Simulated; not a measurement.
Born–Oppenheimer molecular dynamics of a periodic cell of 22 atoms, MgH$_{7}$Cl$_{2}$O$_{12}$ (host MgH8Cl2O12, host structure C2/m, one H atom removed). It goes on from the last frame of an earlier run, with new velocities.

Level of theory: DFT PBEsol, scalar-relativistic, plane waves, PAW. Settings: cutoff 420 eV, k mesh 2x2x2, fermi-dirac smearing 0.05 eV, no spin polarisation.

```yaml
ensemble: NVT, Nosé–Hoover chain
time_step: 0.5 fs
steps_asked: 130
set_temperature: 1920 K
thermostat: time constant 200 fs, chain length 5
seed: 901748
```

Frames 2.5 fs apart, positions in Å, forces in eV/Å.

Velocities at 20.0 fs (Å/ps):

```
Mg -2.08 6.70 -1.31
H -16.08 -26.93 -36.01
H 38.09 -12.38 15.17
H -44.58 47.76 -19.67
H 0.41 18.35 85.66
H -35.47 65.45 -17.22
H 44.93 -40.89 51.97
H 7.50 -25.02 -97.50
Cl 1.63 -0.97 3.50
Cl 8.11 -5.21 -0.72
O 7.12 11.72 5.44
O -0.95 -3.91 0.34
O 6.93 0.89 2.76
O 2.71 -6.79 0.60
O 4.03 0.34 -2.68
O -14.74 -6.43 5.01
O -2.27 10.36 -12.84
O -2.66 -5.39 4.76
O -3.61 3.58 -2.83
O -21.51 6.83 -12.87
O 5.27 1.49 15.09
O 1.57 -10.83 -5.85
```

```xyz
22
Lattice="5.7401 -4.0008 0.0000 5.7401 4.0008 0.0000 -2.2542 0.0000 5.4917" Properties=species:S:1:pos:R:3:forces:R:3 time_fs=20.0 energy_less_start_eV=1.156 T=1489
Mg 0.053 0.256 -0.006 -2.38 0.16 -0.44
H 6.170 -1.359 0.590 1.27 2.71 5.06
H 2.436 -1.671 5.219 3.96 0.89 1.11
H 3.135 1.516 4.582 0.47 1.59 2.25
H 5.893 1.517 0.637 0.67 -1.23 1.41
H 10.138 0.748 2.419 -1.69 -3.58 -2.86
H -0.683 -0.721 5.497 1.40 0.38 -3.06
H 8.912 -0.496 1.485 4.19 2.34 1.32
Cl 2.738 -0.045 1.944 0.56 -1.21 2.68
Cl 6.469 0.022 3.477 2.61 3.46 -2.41
O 1.226 -0.374 1.480 1.28 2.61 1.64
O 8.044 0.342 3.510 -2.47 -0.36 2.03
O 3.591 0.989 1.345 -1.88 -0.87 -0.63
O 5.675 1.192 3.900 1.32 -1.55 -0.31
O 6.119 -1.160 4.110 -0.39 -2.27 2.57
O 3.170 -1.418 1.624 1.43 1.27 0.83
O 2.781 0.329 3.460 -1.10 -1.55 -3.11
O 6.363 -0.243 2.050 -0.67 0.67 -1.11
O 5.793 -1.684 -0.147 -5.71 -3.68 -5.90
O 5.543 2.113 -0.003 -1.13 -0.31 -4.11
O 9.975 -0.088 1.640 -1.87 1.56 0.94
O -0.630 -0.256 4.484 0.14 -1.01 2.11
22
Lattice="5.7401 -4.0008 0.0000 5.7401 4.0008 0.0000 -2.2542 0.0000 5.4917" Properties=species:S:1:pos:R:3:forces:R:3 time_fs=22.5 energy_less_start_eV=0.136 T=1859
Mg 0.046 0.273 -0.010 -1.44 -0.53 -0.40
H 6.173 -1.345 0.656 -0.59 0.70 0.58
H 2.610 -1.673 5.284 -3.75 1.12 0.28
H 3.041 1.666 4.596 0.45 -0.67 0.59
H 5.884 1.565 0.831 -1.50 1.24 -3.48
H 10.000 0.803 2.294 -1.28 -2.92 -1.94
H -0.541 -0.800 5.525 0.23 1.27 -3.77
H 9.051 -0.487 1.291 2.87 2.14 1.97
Cl 2.742 -0.048 1.955 0.35 -0.50 2.36
Cl 6.491 0.012 3.473 2.23 3.65 -1.77
O 1.246 -0.340 1.496 0.94 2.60 1.20
O 8.037 0.331 3.515 -2.27 -0.37 1.97
O 3.605 0.989 1.351 -1.93 -1.31 -0.73
O 5.684 1.172 3.901 1.35 -1.46 -0.35
O 6.129 -1.164 4.108 -0.32 -2.48 2.70
O 3.136 -1.432 1.638 1.87 1.00 0.76
O 2.773 0.352 3.422 -1.00 -1.63 -2.48
O 6.355 -0.256 2.059 -0.67 0.68 -1.86
O 5.775 -1.682 -0.165 3.83 -1.65 -0.52
O 5.489 2.128 -0.039 1.21 -0.46 2.69
O 9.985 -0.081 1.679 -1.08 1.08 -0.81
O -0.626 -0.285 4.474 0.49 -1.51 3.00
22
Lattice="5.7401 -4.0008 0.0000 5.7401 4.0008 0.0000 -2.2542 0.0000 5.4917" Properties=species:S:1:pos:R:3:forces:R:3 time_fs=25.0 energy_less_start_eV=-0.735 T=2181
Mg 0.034 0.288 -0.015 -0.52 -0.65 -0.30
H 6.160 -1.275 0.788 -1.40 -0.88 -2.78
H 2.588 -1.606 5.375 -2.53 0.95 0.17
H 2.966 1.772 4.625 -0.52 -2.85 -2.96
H 5.795 1.675 0.839 -1.30 0.48 -3.50
H 9.785 0.722 2.074 -1.54 4.24 2.13
H -0.381 -0.811 5.337 0.08 0.24 -1.68
H 9.331 -0.368 1.191 -3.99 -1.66 -2.43
Cl 2.747 -0.052 1.970 -0.42 -0.04 0.74
Cl 6.517 0.008 3.466 1.12 1.93 -0.79
O 1.269 -0.296 1.517 0.73 2.68 0.95
O 8.022 0.320 3.527 -1.69 -0.24 1.70
O 3.611 0.985 1.354 -1.77 -1.65 -0.78
O 5.699 1.147 3.900 1.22 -0.99 -0.29
O 6.137 -1.177 4.116 0.14 -1.43 2.07
O 3.110 -1.442 1.655 2.18 0.65 0.62
O 2.762 0.369 3.375 -0.79 -1.46 -0.79
O 6.345 -0.265 2.062 -0.53 0.67 -2.23
O 5.769 -1.687 -0.187 3.48 0.12 3.17
O 5.439 2.143 -0.065 2.00 2.64 6.39
O 9.993 -0.072 1.714 5.68 -2.36 -0.47
O -0.620 -0.320 4.475 0.39 -0.39 1.06
22
Lattice="5.7401 -4.0008 0.0000 5.7401 4.0008 0.0000 -2.2542 0.0000 5.4917" Properties=species:S:1:pos:R:3:forces:R:3 time_fs=27.5 energy_less_start_eV=-0.827 T=2216
Mg 0.022 0.302 -0.021 0.20 -0.80 -0.20
H 6.069 -1.252 0.768 -0.39 -0.97 -2.41
H 2.411 -1.491 5.467 3.97 -0.54 -0.88
H 2.876 1.737 4.537 0.73 -0.34 1.92
H 5.644 1.795 0.680 1.64 -3.96 4.97
H 9.495 0.797 1.933 1.11 -1.04 0.51
H -0.192 -0.835 5.088 3.00 -3.55 3.76
H 9.448 -0.317 0.987 -0.24 -1.03 0.22
Cl 2.752 -0.057 1.986 -0.87 0.40 -2.10
Cl 6.545 0.007 3.458 -0.69 -0.32 -0.67
O 1.295 -0.242 1.542 0.41 2.38 0.47
O 8.001 0.307 3.545 -0.45 0.03 1.44
O 3.611 0.974 1.354 -1.54 -1.96 -0.88
O 5.718 1.118 3.899 0.86 -0.25 0.01
O 6.146 -1.195 4.132 0.66 -0.17 1.26
O 3.091 -1.449 1.674 2.35 0.23 0.48
O 2.747 0.380 3.326 -0.60 -0.91 2.29
O 6.332 -0.272 2.056 -0.17 0.67 -1.53
O 5.776 -1.692 -0.198 -3.89 1.61 3.83
O 5.395 2.166 -0.073 -2.23 4.63 -6.93
O 10.016 -0.067 1.748 -0.96 2.17 -1.52
O -0.614 -0.355 4.477 -2.91 3.71 -4.03
22
Lattice="5.7401 -4.0008 0.0000 5.7401 4.0008 0.0000 -2.2542 0.0000 5.4917" Properties=species:S:1:pos:R:3:forces:R:3 time_fs=30.0 energy_less_start_eV=-0.080 T=1939
Mg 0.009 0.314 -0.026 0.70 -1.17 0.07
H 5.961 -1.276 0.625 1.97 1.14 2.40
H 2.442 -1.404 5.510 3.23 -1.16 -1.47
H 2.822 1.673 4.535 0.82 0.62 2.34
H 5.555 1.727 0.722 -0.17 -0.77 -0.34
H 9.260 0.849 1.839 3.19 -2.99 0.54
H 0.106 -0.998 4.978 -2.47 1.82 -1.74
H 9.519 -0.336 0.781 1.54 -0.07 3.80
Cl 2.755 -0.060 1.998 -1.08 0.27 -4.87
Cl 6.572 0.006 3.449 -3.05 -2.52 -0.69
O 1.323 -0.179 1.568 -0.30 1.93 -0.16
O 7.978 0.294 3.569 1.50 0.46 1.18
O 3.605 0.956 1.350 -1.07 -1.98 -1.11
O 5.740 1.088 3.898 0.39 0.64 0.29
O 6.157 -1.214 4.153 1.11 0.82 0.45
O 3.081 -1.456 1.696 2.37 -0.10 0.36
O 2.731 0.389 3.286 -0.32 -0.08 5.76
O 6.319 -0.277 2.045 0.25 0.75 -0.66
O 5.769 -1.691 -0.196 -5.43 0.15 -0.50
O 5.345 2.205 -0.099 -0.46 0.56 -2.03
O 10.039 -0.056 1.777 -4.89 3.10 -5.15
O -0.614 -0.380 4.470 2.19 -1.41 1.54
22
Lattice="5.7401 -4.0008 0.0000 5.7401 4.0008 0.0000 -2.2542 0.0000 5.4917" Properties=species:S:1:pos:R:3:forces:R:3 time_fs=32.5 energy_less_start_eV=0.270 T=1812
Mg -0.001 0.323 -0.032 1.27 -1.25 0.11
H 5.966 -1.242 0.606 2.66 0.85 2.33
H 2.638 -1.377 5.469 -3.94 0.65 -0.87
H 2.811 1.635 4.656 -0.21 -0.58 -0.86
H 5.473 1.595 0.789 -0.80 2.41 -3.53
H 9.208 0.733 1.778 3.15 -2.18 0.89
H 0.284 -1.080 4.797 -4.02 2.69 -1.42
H 9.672 -0.363 0.788 0.76 -0.31 3.46
Cl 2.756 -0.064 2.003 -0.60 -0.79 -5.71
Cl 6.593 0.001 3.438 -5.04 -4.32 -0.07
O 1.349 -0.109 1.593 -1.51 1.40 -1.08
O 7.960 0.284 3.597 3.39 0.85 0.84
O 3.595 0.931 1.343 -0.36 -1.45 -1.41
O 5.763 1.060 3.897 -0.14 1.43 0.39
O 6.172 -1.229 4.176 1.32 1.51 -0.44
O 3.080 -1.463 1.718 1.97 0.35 0.49
O 2.713 0.396 3.267 0.03 0.49 7.52
O 6.307 -0.279 2.031 0.60 0.80 -0.34
O 5.744 -1.690 -0.196 1.07 -1.37 -1.09
O 5.293 2.248 -0.135 1.16 -1.35 4.52
O 10.044 -0.034 1.787 -4.24 2.28 -5.11
O -0.608 -0.408 4.466 3.49 -2.12 1.35
22
Lattice="5.7401 -4.0008 0.0000 5.7401 4.0008 0.0000 -2.2542 0.0000 5.4917" Properties=species:S:1:pos:R:3:forces:R:3 time_fs=35.0 energy_less_start_eV=-0.880 T=2228
Mg -0.009 0.329 -0.038 1.63 -0.88 -0.20
H 6.108 -1.164 0.710 -0.37 -1.68 -2.18
H 2.627 -1.309 5.377 -2.74 0.91 -0.34
H 2.792 1.569 4.737 -0.45 -0.18 -1.97
H 5.347 1.595 0.666 -0.18 2.52 -1.57
H 9.311 0.511 1.769 -4.45 3.93 0.99
H 0.237 -1.012 4.535 -1.35 0.66 -0.11
H 9.865 -0.420 0.974 -0.96 -3.06 -2.32
Cl 2.756 -0.068 1.998 0.10 -1.24 -3.63
Cl 6.607 -0.012 3.428 -5.46 -4.88 0.81
O 1.370 -0.034 1.615 -2.74 0.84 -1.90
O 7.955 0.276 3.629 4.06 0.91 0.33
O 3.584 0.900 1.330 0.39 -0.71 -1.63
O 5.786 1.038 3.898 -0.61 1.75 0.27
O 6.192 -1.240 4.197 1.22 1.71 -1.13
O 3.086 -1.468 1.742 1.34 0.91 0.58
O 2.695 0.406 3.275 0.42 0.24 6.39
O 6.298 -0.278 2.016 0.81 0.68 -0.24
O 5.723 -1.694 -0.198 2.98 0.70 2.99
O 5.244 2.285 -0.155 0.75 -1.85 3.85
O 10.035 -0.004 1.780 4.93 -1.34 0.72
O -0.590 -0.444 4.467 0.68 0.06 0.29
22
Lattice="5.7401 -4.0008 0.0000 5.7401 4.0008 0.0000 -2.2542 0.0000 5.4917" Properties=species:S:1:pos:R:3:forces:R:3 time_fs=37.5 energy_less_start_eV=-0.664 T=2153
Mg -0.012 0.333 -0.044 1.32 -0.55 -0.30
H 6.238 -1.175 0.704 -1.92 -1.54 -2.55
H 2.460 -1.197 5.271 3.81 -1.83 0.28
H 2.750 1.504 4.709 0.16 2.40 -0.89
H 5.213 1.715 0.481 0.56 -3.27 6.11
H 9.202 0.467 1.814 -1.10 0.59 0.00
H 0.155 -0.931 4.248 4.58 -3.04 -1.53
H 10.013 -0.641 1.070 -1.19 -1.20 0.04
Cl 2.756 -0.075 1.987 -0.05 -0.61 -0.34
Cl 6.611 -0.033 3.418 -4.23 -4.14 1.29
O 1.381 0.045 1.629 -3.19 0.27 -2.24
O 7.965 0.272 3.661 3.21 0.64 -0.31
O 3.575 0.866 1.311 1.08 -0.07 -1.69
O 5.807 1.023 3.901 -0.95 1.78 0.18
O 6.217 -1.244 4.213 0.88 1.40 -1.44
O 3.098 -1.471 1.769 0.75 1.04 0.49
O 2.679 0.416 3.307 0.83 -0.55 3.71
O 6.291 -0.274 2.000 1.04 0.48 0.19
O 5.712 -1.695 -0.190 -1.91 3.22 2.66
O 5.198 2.317 -0.164 -0.43 1.04 -4.82
O 10.041 0.023 1.772 2.05 0.09 -0.65
O -0.572 -0.478 4.471 -5.30 3.84 1.82
22
Lattice="5.7401 -4.0008 0.0000 5.7401 4.0008 0.0000 -2.2542 0.0000 5.4917" Properties=species:S:1:pos:R:3:forces:R:3 time_fs=40.0 energy_less_start_eV=-0.821 T=2210
Mg -0.012 0.335 -0.051 0.69 -0.58 -0.12
H 6.261 -1.271 0.554 -1.12 0.14 -0.56
H 2.492 -1.181 5.181 3.46 -1.40 0.79
H 2.715 1.568 4.628 0.31 2.14 -0.01
H 5.105 1.710 0.569 0.49 0.29 0.41
H 8.996 0.490 1.864 4.12 -2.11 -0.54
H 0.243 -0.970 3.915 -3.02 1.56 1.86
H 10.088 -0.929 1.147 -1.42 3.41 2.29
Cl 2.756 -0.082 1.975 -1.17 0.37 2.57
Cl 6.608 -0.061 3.411 -2.63 -2.73 1.46
O 1.379 0.124 1.635 -2.66 -0.30 -2.18
O 7.987 0.270 3.693 1.73 0.33 -1.06
O 3.569 0.833 1.285 1.70 0.57 -1.74
O 5.824 1.014 3.903 -1.04 1.72 0.11
O 6.245 -1.242 4.225 0.48 0.80 -1.53
O 3.112 -1.469 1.797 0.30 0.82 0.32
O 2.666 0.424 3.352 1.18 -1.35 1.12
O 6.288 -0.268 1.984 1.32 0.28 0.90
O 5.695 -1.686 -0.173 -2.27 1.14 -0.13
O 5.152 2.350 -0.185 -0.15 -2.88 0.08
O 10.057 0.049 1.763 -2.66 -1.39 -2.39
O -0.568 -0.502 4.478 2.36 -0.81 -1.63
22
Lattice="5.7401 -4.0008 0.0000 5.7401 4.0008 0.0000 -2.2542 0.0000 5.4917" Properties=species:S:1:pos:R:3:forces:R:3 time_fs=42.5 energy_less_start_eV=-0.003 T=1915
Mg -0.011 0.336 -0.058 0.35 -0.84 -0.13
H 6.254 -1.342 0.401 3.91 3.44 4.30
H 2.691 -1.226 5.127 -4.79 3.73 -1.22
H 2.696 1.750 4.540 0.00 -0.13 -0.39
H 5.026 1.691 0.713 0.51 1.82 -3.66
H 9.016 0.400 1.884 3.62 -1.49 -0.41
H 0.191 -0.940 3.678 -3.29 1.74 3.35
H 10.079 -1.029 1.351 -1.12 4.45 1.65
Cl 2.755 -0.089 1.968 -2.10 1.27 4.30
Cl 6.600 -0.093 3.407 -0.91 -0.14 1.54
O 1.369 0.203 1.633 -1.64 -0.82 -1.82
O 8.015 0.269 3.720 0.18 -0.08 -1.79
O 3.569 0.801 1.253 1.94 1.00 -1.62
O 5.838 1.011 3.906 -0.87 1.11 -0.16
O 6.275 -1.238 4.231 -0.09 -0.29 -1.23
O 3.127 -1.464 1.827 -0.15 0.51 0.14
O 2.657 0.426 3.402 1.34 -1.82 -0.96
O 6.290 -0.262 1.972 1.39 -0.05 1.24
O 5.670 -1.674 -0.158 1.03 -7.20 -3.08
O 5.104 2.374 -0.207 0.43 -2.45 4.54
O 10.065 0.069 1.746 -2.41 -2.76 -1.65
O -0.557 -0.527 4.480 2.67 -1.02 -2.94
```

Of the whole run (65 fs, mean temperature of the second half 1899 K): The conserved energy stayed within 1.9 meV per atom of its start (net change -0.69 meV per atom), so the integration is sound. A run of 0.065 ps of so small a system gives no equilibrium averages. Limits of this set-up: coarse k mesh, odd electron count without spin.

Time of the run: 16 min on 1 thread of Intel(R) Xeon(R) Platinum 8259CL CPU @ 2.50GHz (Skylake/Cascade Lake) (shared host), peak memory 0.69 GiB.
